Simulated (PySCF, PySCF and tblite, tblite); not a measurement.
# C₄H₇F₃O: conformers and averaged spectra, part 3 of 3

PySCF and tblite. Atoms count from 0.

## (17) Couplings, conformer 2: B3LYP/pcJ-1+pcSseg-1

Job settings and geometry (Å):

```
{"job": {"xc": "B3LYP", "basis": {"default": "pcSseg-1", "H": "pcJ-1", "F": "pcJ-1"}, "nuclei": ["H", "F", "P", "Si", "B"], "kind": "j"}, "charge": 0, "multiplicity": 1}
C     -2.543684    -0.332516    -0.189230
O     -1.397797     0.435121    -0.388592
C     -0.318561     0.033692     0.396411
C      0.841604     0.959536     0.093622
C      2.087746     0.631175     0.866442
F      3.080911     1.470669     0.564190
F      2.520229    -0.610554     0.606892
F      1.887758     0.708610     2.188790
H     -2.375596    -1.399850    -0.434656
H     -3.329912     0.058460    -0.849780
H     -2.903292    -0.276520     0.857518
H     -0.568583     0.080057     1.476276
H     -0.032574    -1.015613     0.178004
H      0.562257     1.997614     0.325524
H      1.086005     0.912858    -0.977437
```

The program printed:

```text
coarse grid: 13032 points
cycle   1  E = -531.1186379935  dE =  1.093e+00  |g| = 1.054e+00  |ddm| = 2.950e+00
cycle   2  E = -530.8629540056  dE =  2.557e-01  |g| = 1.674e+00  |ddm| = 1.737e+00
cycle   3  E = -531.3005912166  dE = -4.376e-01  |g| = 9.659e-02  |ddm| = 1.184e+00
cycle   4  E = -531.3017341685  dE = -1.143e-03  |g| = 6.225e-02  |ddm| = 9.674e-02
cycle   5  E = -531.3024363768  dE = -7.022e-04  |g| = 1.113e-02  |ddm| = 4.392e-02
cycle   6  E = -531.3024524280  dE = -1.605e-05  |g| = 4.174e-03  |ddm| = 8.653e-03
cycle   7  E = -531.3024558682  dE = -3.440e-06  |g| = 3.178e-04  |ddm| = 3.305e-03
final grid: 128456 points
cycle   8  E = -531.3821468747  dE = -1.431e-04  |g| = 8.290e-03  |ddm| = 1.920e-02
cycle   9  E = -531.3821359127  dE =  1.096e-05  |g| = 1.163e-02  |ddm| = 1.129e-02
cycle  10  E = -531.3821589924  dE = -2.308e-05  |g| = 9.052e-04  |ddm| = 6.538e-03
cycle  11  E = -531.3821591241  dE = -1.317e-07  |g| = 3.937e-04  |ddm| = 1.095e-03
cycle  12  E = -531.3821591564  dE = -3.224e-08  |g| = 8.704e-05  |ddm| = 3.716e-04
cycle  13  E = -531.3821591575  dE = -1.086e-09  |g| = 2.112e-05  |ddm| = 5.549e-05
cycle  14  E = -531.3821591575  dE = -7.435e-11  |g| = 2.366e-06  |ddm| = 1.541e-05
converged SCF energy = -531.3821591575

Indirect spin-spin couplings (Hz)
  i      j    bonds     total        FC       PSO       DSO        SD
  5 F    6 F    2     68.563    41.805   -22.782    -0.389    49.929
  5 F    7 F    2     68.715    42.415   -23.176    -0.390    49.865
  5 F    9 H    6      0.438     0.459     0.703    -0.761     0.036
  5 F   11 H    4     -1.474    -0.959     0.811    -1.236    -0.090
  5 F   12 H    4     -1.516    -0.989     0.801    -1.238    -0.090
  5 F   13 H    3      1.853     2.184    -0.081     0.239    -0.488
  5 F   14 H    3      1.922     2.254    -0.086     0.245    -0.492
  6 F    7 F    2     53.664    40.406   -34.851    -0.316    48.424
  6 F    8 H    6      0.247     0.310     0.033    -0.094    -0.001
  6 F   12 H    4      0.950     1.159    -1.501     1.521    -0.229
  6 F   13 H    3     27.526    28.600     1.007    -2.058    -0.022
  6 F   14 H    3      1.188     0.941     0.457     0.163    -0.374
  7 F   10 H    6      0.238     0.302     0.031    -0.093    -0.002
  7 F   11 H    4      0.909     1.114    -1.475     1.494    -0.223
  7 F   13 H    3      1.220     0.977     0.455     0.162    -0.373
  7 F   14 H    3     27.731    28.811     1.003    -2.058    -0.024
  8 H    9 H    2    -12.519   -12.265     2.221    -2.475         -
  8 H   10 H    2     -9.276    -9.085     2.093    -2.284         -
  8 H   11 H    4      0.753     0.883     0.419    -0.549         -
  8 H   12 H    4      0.507     0.295    -1.370     1.582         -
  9 H   10 H    2    -12.540   -12.288     2.219    -2.471         -
  9 H   11 H    4     -0.775    -0.456     1.429    -1.747         -
  9 H   12 H    4     -0.791    -0.474     1.422    -1.740         -
  9 H   13 H    5     -0.224    -0.081     0.645    -0.788         -
  9 H   14 H    5     -0.227    -0.084     0.643    -0.786         -
 10 H   11 H    4      0.494     0.276    -1.391     1.609         -
 10 H   12 H    4      0.745     0.884     0.467    -0.607         -
 11 H   12 H    2     -9.237    -9.276     1.244    -1.205         -
 11 H   13 H    3      5.418     5.415    -0.122     0.125         -
 11 H   14 H    3     14.075    14.446     2.100    -2.471         -
 12 H   13 H    3     14.082    14.452     2.100    -2.470         -
 12 H   14 H    3      5.213     5.215    -0.100     0.098         -
 13 H   14 H    2    -15.470   -15.567     1.455    -1.357         -
```

It took 45 s on 1 thread of Arm Neoverse V2, shared host; peak memory 0.98 GiB.

In short: HOMO -7.52 eV, LUMO 1.04 eV; dipole 2.21 D.

## (18) Couplings, conformer 3: B3LYP/pcJ-1+pcSseg-1

Job settings and geometry (Å):

```
{"job": {"xc": "B3LYP", "basis": {"default": "pcSseg-1", "H": "pcJ-1", "F": "pcJ-1"}, "nuclei": ["H", "F", "P", "Si", "B"], "kind": "j"}, "charge": 0, "multiplicity": 1}
C     -2.391028     0.354549     0.435415
O     -1.001678     0.416090     0.516744
C     -0.357696    -0.390033    -0.418806
C      1.137789    -0.325716    -0.200550
C      1.614343    -0.979413     1.072983
F      1.169088    -2.240876     1.168541
F      1.220425    -0.333437     2.167773
F      2.952682    -1.029788     1.099966
H     -2.804104     1.031638     1.194901
H     -2.771537    -0.667373     0.629684
H     -2.763573     0.672990    -0.558951
H     -0.700238    -1.442621    -0.341406
H     -0.583073    -0.056132    -1.453277
H      1.473348     0.721738    -0.185388
H      1.652933    -0.833837    -1.028647
```

The program printed:

```text
coarse grid: 13032 points
cycle   1  E = -531.1202604466  dE =  1.096e+00  |g| = 1.050e+00  |ddm| = 2.955e+00
cycle   2  E = -530.8796729193  dE =  2.406e-01  |g| = 1.645e+00  |ddm| = 1.681e+00
cycle   3  E = -531.3009524534  dE = -4.213e-01  |g| = 9.666e-02  |ddm| = 1.131e+00
cycle   4  E = -531.3020920010  dE = -1.140e-03  |g| = 6.124e-02  |ddm| = 9.447e-02
cycle   5  E = -531.3027720063  dE = -6.800e-04  |g| = 1.138e-02  |ddm| = 4.285e-02
cycle   6  E = -531.3027889498  dE = -1.694e-05  |g| = 4.246e-03  |ddm| = 9.138e-03
cycle   7  E = -531.3027924937  dE = -3.544e-06  |g| = 2.947e-04  |ddm| = 3.254e-03
final grid: 128456 points
cycle   8  E = -531.3807645556  dE = -1.412e-04  |g| = 7.455e-03  |ddm| = 2.176e-02
cycle   9  E = -531.3807559321  dE =  8.624e-06  |g| = 1.036e-02  |ddm| = 9.955e-03
cycle  10  E = -531.3807743970  dE = -1.846e-05  |g| = 7.991e-04  |ddm| = 5.710e-03
cycle  11  E = -531.3807744904  dE = -9.340e-08  |g| = 3.780e-04  |ddm| = 9.382e-04
cycle  12  E = -531.3807745206  dE = -3.022e-08  |g| = 8.188e-05  |ddm| = 3.555e-04
cycle  13  E = -531.3807745216  dE = -9.711e-10  |g| = 1.482e-05  |ddm| = 5.164e-05
converged SCF energy = -531.3807745216

Indirect spin-spin couplings (Hz)
  i      j    bonds     total        FC       PSO       DSO        SD
  5 F    6 F    2     53.630    40.329   -34.114    -0.250    47.665
  5 F    7 F    2     70.773    41.329   -20.261    -0.335    50.040
  5 F    9 H    6      0.223     0.207    -0.229     0.239     0.006
  5 F   11 H    4      1.277     1.564    -1.796     1.734    -0.225
  5 F   12 H    4      0.323     0.701     0.761    -1.007    -0.132
  5 F   13 H    3     24.270    25.276     1.007    -2.035     0.022
  5 F   14 H    3      0.058    -0.389     0.721     0.029    -0.303
  6 F    7 F    2     58.374    38.307   -28.800    -0.338    49.206
  6 F   10 H    6      0.570     0.726     0.709    -0.859    -0.006
  6 F   13 H    3      2.630     2.530     0.191     0.364    -0.454
  6 F   14 H    3     27.060    28.176     0.909    -2.041     0.016
  7 F    9 H    6     -0.253    -0.061     0.709    -0.905     0.004
  7 F   10 H    6     -0.167    -0.092     0.855    -0.969     0.039
  7 F   11 H    4     -1.768    -1.223     0.718    -1.176    -0.087
  7 F   12 H    4      3.592     3.225     1.420    -1.223     0.171
  7 F   13 H    3     -0.418    -0.161     0.070     0.109    -0.436
  7 F   14 H    3      4.363     4.896    -0.307     0.466    -0.692
  8 H    9 H    2    -12.572   -12.331     2.169    -2.409         -
  8 H   10 H    2    -12.518   -12.272     2.183    -2.429         -
  8 H   11 H    4     -0.727    -0.411     1.415    -1.731         -
  8 H   12 H    4     -0.831    -0.505     1.459    -1.785         -
  8 H   13 H    5     -0.246    -0.095     0.668    -0.820         -
  9 H   10 H    2     -9.215    -9.032     2.057    -2.240         -
  9 H   11 H    4      0.510     0.268    -1.512     1.754         -
  9 H   12 H    4      0.768     0.937     0.619    -0.789         -
  9 H   13 H    5     -0.159     0.061     1.084    -1.304         -
  9 H   14 H    5     -0.313    -0.153     0.825    -0.985         -
 10 H   11 H    4      0.866     0.971     0.293    -0.398         -
 10 H   12 H    4      0.615     0.435    -1.239     1.418         -
 10 H   13 H    5     -0.159    -0.023     0.525    -0.660         -
 10 H   14 H    5     -0.261    -0.124     0.707    -0.844         -
 11 H   12 H    2    -10.967   -10.964     1.397    -1.400         -
 11 H   13 H    3     13.812    14.179     2.096    -2.463         -
 11 H   14 H    3      1.396     1.402    -0.010     0.004         -
 12 H   13 H    3      3.735     3.783     0.133    -0.182         -
 12 H   14 H    3      4.024     3.975    -0.343     0.391         -
 13 H   14 H    2    -16.353   -16.415     1.540    -1.478         -
```

Run time: 45 s. Hardware: 1 thread of Arm Neoverse V2, shared host; peak memory 0.99 GiB.

Key values: HOMO -7.46 eV, LUMO 0.94 eV; dipole 3.03 D.

## (19) Couplings, conformer 4: B3LYP/pcJ-1+pcSseg-1

Job settings and geometry (Å):

```
{"job": {"xc": "B3LYP", "basis": {"default": "pcSseg-1", "H": "pcJ-1", "F": "pcJ-1"}, "nuclei": ["H", "F", "P", "Si", "B"], "kind": "j"}, "charge": 0, "multiplicity": 1}
C      1.895926     0.560155    -0.478347
O      0.952907     0.999329     0.451407
C      0.236449    -0.009506     1.090167
C     -0.720142    -0.791868     0.195792
C     -1.743123     0.055199    -0.517815
F     -2.390725     0.866088     0.325911
F     -2.662674    -0.716942    -1.112729
F     -1.196581     0.817285    -1.469012
H      1.432919     0.133589    -1.387556
H      2.579903    -0.197497    -0.045162
H      2.492027     1.431886    -0.781149
H      0.919733    -0.736427     1.576426
H     -0.340717     0.483935     1.886570
H     -1.273535    -1.513878     0.814779
H     -0.186779    -1.373357    -0.571193
```

The program printed:

```text
coarse grid: 13032 points
cycle   1  E = -531.1166121164  dE =  1.087e+00  |g| = 1.049e+00  |ddm| = 2.954e+00
cycle   2  E = -530.8772742416  dE =  2.393e-01  |g| = 1.645e+00  |ddm| = 1.723e+00
cycle   3  E = -531.2972846559  dE = -4.200e-01  |g| = 1.021e-01  |ddm| = 1.164e+00
cycle   4  E = -531.2986823336  dE = -1.398e-03  |g| = 6.080e-02  |ddm| = 1.017e-01
cycle   5  E = -531.2993829836  dE = -7.007e-04  |g| = 1.171e-02  |ddm| = 4.515e-02
cycle   6  E = -531.2994010412  dE = -1.806e-05  |g| = 4.446e-03  |ddm| = 9.447e-03
cycle   7  E = -531.2994047087  dE = -3.668e-06  |g| = 3.481e-04  |ddm| = 3.321e-03
final grid: 128456 points
cycle   8  E = -531.3790534393  dE = -1.448e-04  |g| = 8.540e-03  |ddm| = 2.602e-02
cycle   9  E = -531.3790410520  dE =  1.239e-05  |g| = 1.218e-02  |ddm| = 1.181e-02
cycle  10  E = -531.3790661861  dE = -2.513e-05  |g| = 8.601e-04  |ddm| = 6.820e-03
cycle  11  E = -531.3790662998  dE = -1.137e-07  |g| = 4.158e-04  |ddm| = 1.093e-03
cycle  12  E = -531.3790663346  dE = -3.478e-08  |g| = 8.586e-05  |ddm| = 3.891e-04
cycle  13  E = -531.3790663357  dE = -1.064e-09  |g| = 2.627e-05  |ddm| = 5.805e-05
cycle  14  E = -531.3790663358  dE = -1.180e-10  |g| = 1.890e-06  |ddm| = 1.683e-05
converged SCF energy = -531.3790663358

Indirect spin-spin couplings (Hz)
  i      j    bonds     total        FC       PSO       DSO        SD
  5 F    6 F    2     65.973    39.813   -23.430    -0.334    49.925
  5 F    7 F    2     61.080    41.774   -28.756    -0.211    48.273
  5 F    8 H    6      0.202     0.146     0.864    -0.720    -0.088
  5 F   10 H    6      0.386     0.426     0.839    -0.833    -0.047
  5 F   11 H    4     -0.421    -0.042     0.886    -1.128    -0.136
  5 F   12 H    4      0.695     1.028    -1.704     1.536    -0.165
  5 F   13 H    3     -0.445    -0.934     0.775    -0.020    -0.266
  5 F   14 H    3     24.306    25.359     0.920    -2.009     0.036
  6 F    7 F    2     63.972    39.345   -25.248    -0.284    50.158
  6 F   10 H    6     -0.154    -0.038     0.911    -1.022    -0.004
  6 F   11 H    4      5.103     4.759     1.394    -1.231     0.181
  6 F   12 H    4     -1.585    -1.148     0.800    -1.142    -0.096
  6 F   13 H    3      4.891     5.475    -0.385     0.474    -0.673
  6 F   14 H    3     -0.482    -0.220     0.017     0.175    -0.454
  7 F    8 H    6      1.215     1.442    -2.259     1.826     0.206
  7 F    9 H    6     -0.368    -0.130     0.459    -0.683    -0.015
  7 F   10 H    6     -0.240    -0.066    -0.206    -0.003     0.035
  7 F   13 H    3     27.490    28.537     0.942    -2.002     0.013
  7 F   14 H    3      2.821     2.733     0.121     0.464    -0.497
  8 H    9 H    2     -8.219    -8.070     1.883    -2.032         -
  8 H   10 H    2    -13.025   -12.850     1.944    -2.120         -
  8 H   11 H    4      0.457     0.640     0.593    -0.776         -
  8 H   12 H    4     -0.975    -0.629     1.574    -1.921         -
  8 H   13 H    5     -0.335    -0.203     0.787    -0.920         -
  8 H   14 H    5      0.164    -0.273    -2.401     2.838         -
  9 H   10 H    2    -13.260   -13.032     2.090    -2.319         -
  9 H   11 H    4      0.566     0.310    -1.483     1.739         -
  9 H   12 H    4     -0.686    -0.391     1.348    -1.643         -
  9 H   13 H    5     -0.189    -0.058     0.647    -0.778         -
 10 H   11 H    4     -0.672    -0.362     1.359    -1.669         -
 10 H   13 H    5     -0.374    -0.118     1.338    -1.593         -
 10 H   14 H    5     -0.287    -0.120     0.776    -0.942         -
 11 H   12 H    2    -14.303   -14.235     1.531    -1.598         -
 11 H   13 H    3      2.120     2.082    -0.168     0.205         -
 11 H   14 H    3      5.241     5.239    -0.126     0.128         -
 12 H   13 H    3      3.152     3.101    -0.226     0.277         -
 12 H   14 H    3     14.958    15.331     2.064    -2.437         -
 13 H   14 H    2    -16.931   -17.042     1.424    -1.313         -
```

It took 47 s on 1 thread of Arm Neoverse V2, shared host; peak memory 1 GiB.

Key values: HOMO -7.49 eV, LUMO 0.83 eV; dipole 2.97 D.

## (20) The ensemble: properties at PBE0/pcSseg-1

Job settings and geometry (Å):

```
{"job": {"study": "conf", "smiles": "COCCC(F)(F)F", "search": {"seed": 5000, "n_embed": 90, "ff_keep": 18, "window": 4.0, "nmax": 7, "temps": [180, 230, 298.15, 330, 400], "t_ref": 298.15, "order": 0.002, "geom": true}, "level": {"nmr": {"xc": "PBE0", "basis": "pcSseg-1"}, "sp": {"xc": "PBE0", "basis": "def2-TZVP"}, "j": {"xc": "B3LYP", "basis": {"default": "pcSseg-1", "H": "pcJ-1", "F": "pcJ-1"}, "nuclei": ["H", "F", "P", "Si", "B"], "top": 4}}, "kind": "conf"}, "charge": 0, "multiplicity": 1}
C     -2.543684    -0.332516    -0.189230
O     -1.397797     0.435121    -0.388592
C     -0.318561     0.033692     0.396411
C      0.841604     0.959536     0.093622
C      2.087746     0.631175     0.866442
F      3.080911     1.470669     0.564190
F      2.520229    -0.610554     0.606892
F      1.887758     0.708610     2.188790
H     -2.375596    -1.399850    -0.434656
H     -3.329912     0.058460    -0.849780
H     -2.903292    -0.276520     0.857518
H     -0.568583     0.080057     1.476276
H     -0.032574    -1.015613     0.178004
H      0.562257     1.997614     0.325524
H      1.086005     0.912858    -0.977437
```

The program printed:

```text
conformer  sym    E(xTB)   E(DFT)   G(298.15 K)  weight  dipole/D
    1     C1      0.000    1.320    1.108   0.0929    2.087
    2     Cs      0.095    0.000    0.000   0.6028    2.185
    3     C1      1.023    0.746    0.460   0.2771    2.951
    4     C1      0.932    1.797    1.836   0.0272    2.918

mean shielding (ppm) by class
class atoms           180 K      230 K   298.15 K      330 K      400 K
  0 C  0            124.965    125.074    125.237    125.309    125.454
  1 O  1            316.499    316.386    316.412    316.462    316.602
  2 C  2            117.148     117.18    117.228     117.25    117.293
  3 C  3            147.124    147.292    147.541    147.652    147.872
  4 C  4             53.495     53.459     53.422     53.409     53.386
  5 F  5,6,7        258.281    258.214    258.154    258.134    258.101
  6 H  8,9,10        27.918     27.927     27.938     27.942     27.949
  7 H  11,12         27.988     27.977     27.959     27.951     27.936
  8 H  13,14         29.168     29.183     29.199     29.205     29.215
```

The search (ETKDG and KDG, MMFF94s, GFN2-xTB) embedded 90 structures, kept 4 distinct ones after the force field and 4 after xTB; 4 were carried on (window 4.0 kcal/mol at the search's own energies). Energies: PBE0/def2-TZVP with D3(BJ).

Conformer by conformer (298 K):

```tsv
no.	group	mirror pair	ΔE xTB	ΔE DFT	ΔG	weight (%)	μ (D)	C0–O1–C2–C3 (°)	O1–C2–C3–C4 (°)	A, B, C (GHz)
1	C1	yes	0.00	1.32	1.11	9.3	2.09	76	174	4.28, 0.99, 0.96
2	Cs	no	0.10	0.00	0.00	60.3	2.19	-179	-179	4.80, 0.91, 0.90
3	C1	yes	1.02	0.75	0.46	27.7	2.95	-176	69	4.19, 1.14, 1.10
4	C1	yes	0.93	1.80	1.84	2.7	2.92	-68	-57	3.68, 1.32, 1.24
```

Energies in kcal/mol. ΔG holds xTB vibrations and rotation, symmetry numbers and mirror pairs.

Weights (%) by temperature:

```tsv
no.	180 K	230 K	298 K	330 K	400 K
2	80.2	70.6	60.3	56.5	49.8
3	16.8	22.8	27.7	29.1	30.9
1	2.5	5.3	9.3	11.0	14.2
4	0.4	1.2	2.7	3.5	5.1
```

How the weights hang on the way they are made:

```tsv
scheme	2	3	1	4	mean μ (D)
DFT free energy	60	28	9	3	2.41
DFT energy, symmetry counted	53	30	11	5	2.44
DFT energy alone	69	20	7	3	2.35
xTB energy, symmetry counted	24	10	55	11	2.29
xTB free energy	31	10	52	7	2.27
lowest conformer only	100	0	0	0	2.19
equal weights	25	25	25	25	2.54
conformers found from three starts alone	100	0	0	0	2.19
```

Shifts against references run at the same level (17O H2O 334.6, 1H TMS 31.27, 13C TMS 184.4, 19F CFCl3 177.2 ppm of shielding), by class of atoms, at 298 K:

```tsv
atoms	environment	no. 2	no. 3	no. 1	average
C4	CF3 carbon	130.8	131.2	131.1	131.0
C2	sp3 CH2 bonded to O	67.3	67.3	66.5	67.2
C0	methyl carbon bonded to O	59.6	59.4	57.2	59.2
C3	sp3 CH2	37.4	37.2	33.4	36.9
H8, H9, H10	hydrogen on a methyl carbon bonded to O	3.36	3.29	3.24	3.33
H11, H12	hydrogen on an sp3 CH2 bonded to O	3.27	3.27	3.56	3.31
H13, H14	hydrogen on an sp3 CH2	2.13	1.94	2.05	2.07
O1	ether oxygen	17.4	22.2	12.3	18.1
F5, F6, F7	fluorine of a CF3 group	-81.2	-80.1	-81.6	-80.9
```

Couplings (Hz, B3LYP/pcJ-1+pcSseg-1; one pair named for each class), from conformers that hold 100 % of the weight:

```tsv
pair	bonds	no. 2	no. 3	no. 1	average
F5–F6	2	63.6	60.9	62.6	62.8
H13–H14	2	-15.5	-16.4	-14.8	-15.7
H8–H9	2	-11.4	-11.4	-11.6	-11.5
H11–H12	2	-9.2	-11.0	-13.6	-10.3
H11–H14	3	14.1	2.6	14.0	10.6
F5–H13	3	10.2	9.7	10.2	10.1
H11–H13	3	5.3	8.9	5.1	6.4
```

Effective distances for nuclear Overhauser effects, ⟨r⁻⁶⟩^(−1/6) over all pairs of two classes (Å): H11···H13 2.65; H8···H11 2.80; H8···H13 3.89.

## (21) Results

The summary covers parts 1 to 3.

| quantity | value |
| --- | --- |
| conformers | 4; the first in weight is no. 2 (Cs), 60 % at 298 K |
| root-mean-square dipole | 2.44 D |
| averaged 13C shifts (PBE0/pcSseg-1) | 131.0, 67.2, 59.2, 36.9 ppm |
| averaged 1H shifts (PBE0/pcSseg-1) | 3.33, 3.31, 2.07 ppm |
| averaged 19F shifts (PBE0/pcSseg-1) | -80.9 ppm |

What this shows: Conformer 2 leads with 60 % at 298 K, and its share goes from 80 % at 180 K to 50 % at 400 K. xTB puts no. 1 lowest, DFT no. 2. Among conformers over 5 %, C3 differs by 4.0 ppm, while the average moves by 0.7 ppm from 180 to 400 K. Among vicinal couplings, H11–H14 differs most between the conformers listed (14.1 for no. 2, 2.6 for no. 3, 14.0 for no. 1; average 10.6 Hz).
